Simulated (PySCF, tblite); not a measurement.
**C6H9FGeO2: geometry, infrared bands and NMR shifts**

Aim: predict the infrared bands and NMR shifts of C6H9FGeO2 (`O=C(O)[C]1=C[C@@H](CCF)[GeH2]1`).

Programs: tblite 0.8.0 and PySCF 2.14.0, with density-fitted response routines of our own. Each step states its level of theory. These are calculated values for one molecule in the gas phase, unless marked as measured. Atoms count from 0, in the outputs and in this text.

### 1 Starting geometry

19 atoms, charge 0, multiplicity 1; geometry from: force field or distance geometry start.

Bonds of the start (Å): O0–C1 1.27, C1–O2 1.37, C1–C3 1.48, C3–C4 1.29, C4–C5 1.47, C5–C6 1.52, C6–C7 1.49, C7–F8 1.37, C5–Ge9 1.87, Ge9–C3 1.89, O2–H10 1.02, C4–H11 1.11, C5–H12 1.12, C6–H13 1.12, C6–H14 1.11, C7–H15 1.13, C7–H16 1.11, Ge9–H17 1.54, Ge9–H18 1.55.

### 2 Optimising the geometry with GFN2-xTB

The job: settings as JSON, then the geometry in Å.

```
{"job": {"kind": "relax", "xc": "GFN2-xTB", "basis": "xTB"}, "charge": 0, "multiplicity": 1}
O      3.413300    -1.642100     0.167200
C      2.898300    -0.491700     0.051100
O      3.712200     0.592800     0.259900
C      1.466200    -0.284900    -0.280800
C      0.518500    -1.128700    -0.492800
C     -0.596300    -0.202400    -0.754000
C     -1.661700    -0.518800     0.276500
C     -2.869300     0.353900     0.156700
F     -2.614600     1.692000     0.305400
Ge     0.475100     1.309300    -0.484600
H      4.699600     0.474900     0.486900
H      0.500400    -2.238800    -0.511500
H     -1.025100    -0.282100    -1.785900
H     -1.973800    -1.575500     0.069300
H     -1.239300    -0.504800     1.304700
H     -3.431900     0.157000    -0.800200
H     -3.572400     0.061700     0.968200
H      0.282200     2.155600     0.783700
H      1.008900     2.081900    -1.712200
```

On the command line:

```bash
OMP_NUM_THREADS=1 python probes_run.py task.json out
```

The driver reads the jobs from task.json and runs them one after another.

The program printed:

```text
step      E/eV     max force
  0    -874.35470    6.308
  1    -874.90449    4.976
  2    -875.19219    2.020
  3    -875.29541    2.046
  4    -875.38933    0.838
  5    -875.46574    0.426
  6    -875.48465    0.513
  7    -875.50674    0.290
  8    -875.51682    0.277
  9    -875.52901    0.248
 10    -875.53699    0.237
 11    -875.54444    0.225
 12    -875.55149    0.212
 13    -875.55805    0.202
 14    -875.56262    0.139
 15    -875.56583    0.128
 16    -875.56851    0.138
 17    -875.57121    0.139
 18    -875.57380    0.132
 19    -875.57648    0.154
 20    -875.57969    0.156
 21    -875.58359    0.164
 22    -875.58742    0.157
 23    -875.59042    0.133
 24    -875.59257    0.115
 25    -875.59416    0.088
 26    -875.59532    0.069
 27    -875.59612    0.073
 28    -875.59674    0.064
 29    -875.59732    0.050
 30    -875.59784    0.055
 31    -875.59823    0.051
 32    -875.59856    0.050
 33    -875.59889    0.044
 34    -875.59922    0.044
 35    -875.59951    0.036
 36    -875.59979    0.042
 37    -875.60012    0.045
 38    -875.60055    0.055
 39    -875.60098    0.045
 40    -875.60128    0.040
 41    -875.60149    0.036
 42    -875.60172    0.036
 43    -875.60205    0.050
 44    -875.60244    0.065
 45    -875.60280    0.058
 46    -875.60308    0.035
 47    -875.60334    0.045
 48    -875.60364    0.046
 49    -875.60393    0.050
 50    -875.60414    0.040
 51    -875.60428    0.030
 52    -875.60441    0.029
 53    -875.60454    0.028
 54    -875.60468    0.038
 55    -875.60479    0.037
 56    -875.60490    0.027
 57    -875.60499    0.019
 58    -875.60508    0.019
 59    -875.60516    0.016
 60    -875.60523    0.022
 61    -875.60531    0.024
 62    -875.60542    0.034
 63    -875.60556    0.039
 64    -875.60569    0.031
 65    -875.60580    0.025
 66    -875.60589    0.022
 67    -875.60596    0.019
 68    -875.60600    0.016
 69    -875.60604    0.013
 70    -875.60607    0.017
 71    -875.60611    0.018
 72    -875.60615    0.017
 73    -875.60620    0.014
 74    -875.60623    0.011
 75    -875.60625    0.010
```

The steps of the relaxation: (not every step is listed)

| step | energy from step 0 (eV) | largest force (eV/Å) |
| --- | --- | --- |
| 0 | 0.0000 | 6.3079 |
| 1 | -0.5498 | 4.9764 |
| 2 | -0.8375 | 2.0200 |
| 3 | -0.9407 | 2.0456 |
| 4 | -1.0346 | 0.8377 |
| 5 | -1.1110 | 0.4261 |
| 6 | -1.1300 | 0.5127 |
| 7 | -1.1520 | 0.2895 |
| 8 | -1.1621 | 0.2765 |
| 14 | -1.2079 | 0.1391 |
| 20 | -1.2250 | 0.1561 |
| 26 | -1.2406 | 0.0686 |
| 32 | -1.2439 | 0.0502 |
| 38 | -1.2459 | 0.0552 |
| 44 | -1.2477 | 0.0653 |
| 50 | -1.2494 | 0.0396 |
| 56 | -1.2502 | 0.0275 |
| 62 | -1.2507 | 0.0337 |
| 68 | -1.2513 | 0.0158 |
| 70 | -1.2514 | 0.0167 |
| 71 | -1.2514 | 0.0177 |
| 72 | -1.2514 | 0.0175 |
| 73 | -1.2515 | 0.0140 |
| 74 | -1.2515 | 0.0114 |
| 75 | -1.2516 | 0.0099 |

Distances of close pairs at the start and the end, largest changes first:

| bond | before (Å) | after (Å) | change (Å) |
| --- | --- | --- | --- |
| C5–Ge9 | 1.872 | 2.035 | +0.163 |
| C3–Ge9 | 1.888 | 1.968 | +0.080 |
| O0–C1 | 1.266 | 1.206 | -0.059 |
| C3–C4 | 1.286 | 1.341 | +0.055 |
| O2–H10 | 1.020 | 0.969 | -0.051 |
| Ge9–H18 | 1.546 | 1.509 | -0.037 |
| Ge9–H17 | 1.537 | 1.502 | -0.035 |
| C7–H15 | 1.127 | 1.094 | -0.033 |

The next job starts from the end point, and lists it.

### 3 Infrared spectrum with GFN2-xTB

The job: settings as JSON, then the geometry in Å.

```
{"job": {"kind": "ir", "xc": "GFN2-xTB", "basis": "xTB"}, "charge": 0, "multiplicity": 1}
O      3.556173    -1.606714     0.061840
C      3.010042    -0.532061     0.014529
O      3.665221     0.624001     0.242105
C      1.606301    -0.270121    -0.269590
C      0.614017    -1.147880    -0.480063
C     -0.647158    -0.364197    -0.713543
C     -1.762651    -0.630079     0.287734
C     -2.867591     0.398054     0.113349
F     -2.334966     1.669422     0.233686
Ge     0.456622     1.320264    -0.418642
H      4.598280     0.449866     0.437603
H      0.676114    -2.226726    -0.484765
H     -1.028283    -0.520566    -1.726519
H     -2.191428    -1.626790     0.157968
H     -1.360263    -0.554897     1.300783
H     -3.313600     0.347045    -0.884308
H     -3.641733     0.308349     0.880677
H      0.271960     2.120353     0.838817
H      0.683141     2.251928    -1.583960
```

The program printed:

```text
mode    cm-1     km/mol
  1      40.2      4.87
  2      48.7      1.80
  3      77.2      2.77
  4      97.7      2.14
  5     127.0      7.29
  6     193.6      1.12
  7     206.9      1.21
  8     248.0      2.62
  9     308.5      5.01
 10     338.2     23.37
 11     400.3     13.61
 12     456.3     19.80
 13     497.0     68.10
 14     519.9     11.30
 15     531.1     32.37
 16     578.2     86.96
 17     611.1     56.26
 18     636.2     44.43
 19     673.8     42.79
 20     717.2    142.25
 21     798.9    212.40
 22     838.1      5.40
 23     865.8      7.91
 24     914.7     12.35
 25     974.4     36.36
 26    1005.3     19.58
 27    1049.3     50.90
 28    1061.6     19.91
 29    1104.7    181.43
 30    1118.3    137.31
 31    1121.0     13.75
 32    1175.2      4.07
 33    1200.2      4.61
 34    1211.9     10.86
 35    1245.6    129.97
 36    1262.4     12.82
 37    1316.2      6.26
 38    1329.8      0.97
 39    1442.1      1.08
 40    1466.0      2.60
 41    1620.9    113.66
 42    1756.5    488.23
 43    1903.0    296.54
 44    2000.8    456.75
 45    2919.8     36.99
 46    2951.7     10.26
 47    2957.3     21.20
 48    2964.3     63.16
 49    2976.0     38.38
 50    3056.4     44.16
 51    3462.6     31.89
```

Which atoms move in the most intense modes:

| cm⁻¹ | km/mol | atoms |
| --- | --- | --- |
| 717 | 142.2 | C1 60 %, C3 10 % |
| 799 | 212.4 | H18 47 %, H17 47 % |
| 1105 | 181.4 | C5 21 %, O2 16 %, C6 15 %, C1 12 % |
| 1118 | 137.3 | H10 36 %, O2 14 %, C3 12 % |
| 1246 | 130.0 | C1 42 %, H10 19 %, C3 12 % |
| 1756 | 488.2 | C1 63 %, O0 34 % |
| 1903 | 296.5 | H18 76 %, H17 23 % |
| 2001 | 456.8 | H17 76 %, H18 22 % |

### 4 Shielding tensors: PBE0/pcSseg-1

Same as in step 3 but for these lines:

```diff
@@ -1,2 +1,2 @@
-{"job": {"kind": "ir", "xc": "GFN2-xTB", "basis": "xTB"}, "charge": 0, "multiplicity": 1}
+{"job": {"kind": "nmr", "xc": "PBE0", "basis": "pcSseg-1"}, "charge": 0, "multiplicity": 1}
 O      3.556173    -1.606714     0.061840
```

With the program's defaults for keys left out, this is: GIAO PBE0/pcSseg-1 NMR shielding, non-relativistic, gas phase.

The program printed:

```text
coarse grid: 76408 points
cycle   1  E = -2560.0287796071  dE =  9.460e-01  |g| = 1.309e+00  |ddm| = 4.228e+00
cycle   2  E = -2559.6698632578  dE =  3.589e-01  |g| = 1.893e+00  |ddm| = 2.440e+00
cycle   3  E = -2560.2188408905  dE = -5.490e-01  |g| = 4.483e-01  |ddm| = 1.883e+00
cycle   4  E = -2560.2533744099  dE = -3.453e-02  |g| = 1.137e-01  |ddm| = 3.938e-01
cycle   5  E = -2560.2553722538  dE = -1.998e-03  |g| = 3.317e-02  |ddm| = 8.059e-02
cycle   6  E = -2560.2555433956  dE = -1.711e-04  |g| = 9.320e-03  |ddm| = 2.843e-02
cycle   7  E = -2560.2555603495  dE = -1.695e-05  |g| = 3.392e-03  |ddm| = 1.218e-02
cycle   8  E = -2560.2555630991  dE = -2.750e-06  |g| = 9.193e-04  |ddm| = 3.889e-03
final grid: 162656 points
cycle   9  E = -2560.2555363425  dE =  2.804e-07  |g| = 1.606e-03  |ddm| = 3.387e-03
cycle  10  E = -2560.2555348787  dE =  1.464e-06  |g| = 3.002e-03  |ddm| = 3.713e-03
cycle  11  E = -2560.2555368926  dE = -2.014e-06  |g| = 2.904e-04  |ddm| = 2.545e-03
cycle  12  E = -2560.2555369082  dE = -1.552e-08  |g| = 3.668e-05  |ddm| = 2.441e-04
cycle  13  E = -2560.2555369084  dE = -2.528e-10  |g| = 1.483e-05  |ddm| = 4.615e-05
converged SCF energy = -2560.2555369084

GIAO shielding tensors (ppm)
atom      isotropic    diamagn.    paramagn.     s11        s22        s33       span
  0 O      -78.549     401.399    -479.948   -293.977   -234.099    292.428    586.406
  1 C       18.231     246.167    -227.936    -81.029     60.268     75.453    156.482
  2 O      120.063     389.623    -269.561    -21.562    136.227    245.523    267.085
  3 C       39.759     262.248    -222.489    -50.988     48.388    121.878    172.865
  4 C       11.275     255.075    -243.800   -100.641     -3.347    137.814    238.454
  5 C      146.924     252.483    -105.559    129.621    148.097    163.055     33.435
  6 C      149.940     247.792     -97.852    139.300    150.507    160.012     20.713
  7 C       99.500     238.640    -139.140     62.097     83.209    153.193     91.096
  8 F      419.679     477.498     -57.819    366.077    433.977    458.984     92.907
  9 Ge    1456.018    2755.421   -1299.403   1366.449   1450.319   1551.286    184.837
 10 H       25.875      27.162      -1.287     20.702     22.842     34.080     13.377
 11 H       23.811      33.498      -9.687     22.343     24.042     25.049      2.706
 12 H       29.203      33.147      -3.944     25.621     28.240     33.748      8.127
 13 H       29.664      30.152      -0.488     25.140     27.590     36.261     11.121
 14 H       29.691      31.164      -1.473     26.756     28.377     33.939      7.182
 15 H       27.151      27.577      -0.426     22.396     26.491     32.566     10.170
 16 H       26.662      26.175       0.487     21.882     26.218     31.887     10.006
 17 H       26.773      29.351      -2.578     20.300     23.451     36.569     16.269
 18 H       26.578      29.148      -2.570     20.686     21.615     37.431     16.745
```

It took 1.8 min on 1 thread of Arm Neoverse N1, shared host; peak memory 1.1 GiB.

Shifts follow as δ = σ(reference) − σ, with reference shieldings (ppm) from runs at the same level and on the same kind of geometry: ¹H TMS 31.72, ¹³C TMS 186.9, ¹⁹F CFCl3 170.9, ¹⁷O H2O 336.1, ⁷³Ge GeMe4 1331. The references are single molecules in the gas phase, so shifts against H2O, NH3, PH3, H3PO4 or CFCl3 are not on the usual liquid scales and can be off by tens of ppm.

| atoms | environment | σ (ppm) | δ (ppm) |
| --- | --- | --- | --- |
| C4 | β carbon of a C=C–C=O unit | 11.3 | 175.6 |
| C1 | carboxylic acid carbon | 18.2 | 168.7 |
| C3 | α carbon of a C=C–C=O unit | 39.8 | 147.2 |
| C7 | sp3 CH2 bonded to F | 99.5 | 87.4 |
| C5 | allylic sp3 CH bonded to Ge | 146.9 | 40.0 |
| C6 | sp3 CH2 | 149.9 | 37.0 |
| H11 | hydrogen on a β carbon of a C=C–C=O unit | 23.81 | 7.91 |
| H10 | hydrogen on an acid hydroxyl oxygen | 25.87 | 5.84 |
| H18 | hydrogen on a germanium bonded to 2 C, in a 4-membered ring | 26.58 | 5.14 |
| H16 | hydrogen on an sp3 CH2 bonded to F | 26.66 | 5.05 |
| H17 | hydrogen on a germanium bonded to 2 C, in a 4-membered ring | 26.77 | 4.94 |
| H15 | hydrogen on an sp3 CH2 bonded to F | 27.15 | 4.57 |
| H12 | hydrogen on an allylic sp3 CH bonded to Ge | 29.20 | 2.51 |
| H13 | hydrogen on an sp3 CH2 | 29.66 | 2.05 |
| H14 | hydrogen on an sp3 CH2 | 29.69 | 2.03 |
| O0 | carbonyl oxygen | -78.5 | 414.6 |
| O2 | acid hydroxyl oxygen | 120.1 | 216.0 |
| F8 | fluorine on an sp3 carbon | 419.7 | -248.7 |
| Ge9 | germanium bonded to 2 C, 2 H, in a 4-membered ring | 1456 | -125 |

The run also stored atomic charges by several schemes (e):

| atoms | Mulliken | IAO | Hirshfeld | ESP fit |
| --- | --- | --- | --- | --- |
| O0 | -0.41 | -0.47 | -0.28 | -0.55 |
| C1 | 0.48 | 0.52 | 0.19 | 0.71 |
| O2 | -0.37 | -0.48 | -0.18 | -0.57 |
| C3 | -0.48 | -0.30 | -0.12 | -0.25 |
| C4 | 0.09 | -0.08 | -0.01 | -0.18 |
| C5 | -0.53 | -0.33 | -0.10 | 0.01 |
| C6 | -0.20 | -0.27 | -0.08 | -0.12 |
| C7 | 0.18 | 0.04 | 0.03 | 0.04 |
| F8 | -0.34 | -0.33 | -0.10 | -0.22 |
| Ge9 | 0.63 | 0.63 | 0.33 | 0.24 |

Mayer bond orders: O0–C1 1.99, C1–O2 1.16, C1–C3 0.99, C3–C4 1.71, C4–C5 0.98, C5–C6 0.96, C6–C7 1.05, C7–F8 0.86, C5–Ge9 0.86, Ge9–C3 0.82.

Ring of atoms C3, C4, C5, Ge9: NICS(0) 0.2, NICS(1) -2.3, NICS(1)zz 3.5 ppm (means of both faces).

### 5 Summary of results

| quantity | value |
| --- | --- |
| strongest single infrared mode (GFN2-xTB) | 1756 cm⁻¹, 488 km/mol |
| zero-point energy (GFN2-xTB) | 83.5 kcal/mol |
| ¹³C shifts against TMS (PBE0/pcSseg-1) | 175.6, 168.7, 147.2, 87.4, 40.0, 37.0 ppm |
| ¹H shifts against TMS (PBE0/pcSseg-1) | 7.91, 5.84, 5.14, 5.05, 4.94, 4.57, 2.51, 2.05, 2.03 ppm |
| ¹⁷O shifts against H2O (PBE0/pcSseg-1) | 414.6, 216.0 ppm |
| ¹⁹F shifts against CFCl3 (PBE0/pcSseg-1) | -248.7 ppm |
| ⁷³Ge shifts against GeMe4 (PBE0/pcSseg-1) | -125 ppm |

**Reading.** Relaxing lowered the energy by 1.252 eV in 75 steps; the close pair that moved most is C5–Ge9, from 1.872 to 2.035 Å. All 51 modes are real, so the xTB geometry is a minimum. The strongest single mode, at 1756 cm⁻¹, moves mainly C1 and O0. Unscaled tight-binding wavenumbers are off by several per cent, some by more. Its intensities can rank the bands wrongly. The most deshielded hydrogen is H11 (hydrogen on a β carbon of a C=C–C=O unit), at 7.91 ppm: olefinic region. At PBE0/pcSseg-1: The widest tensor belongs to O0: span 586 ppm, with a paramagnetic part of -480 ppm. Spin-orbit coupling is left out, which matters for shieldings and couplings at and beside the heavy atoms.
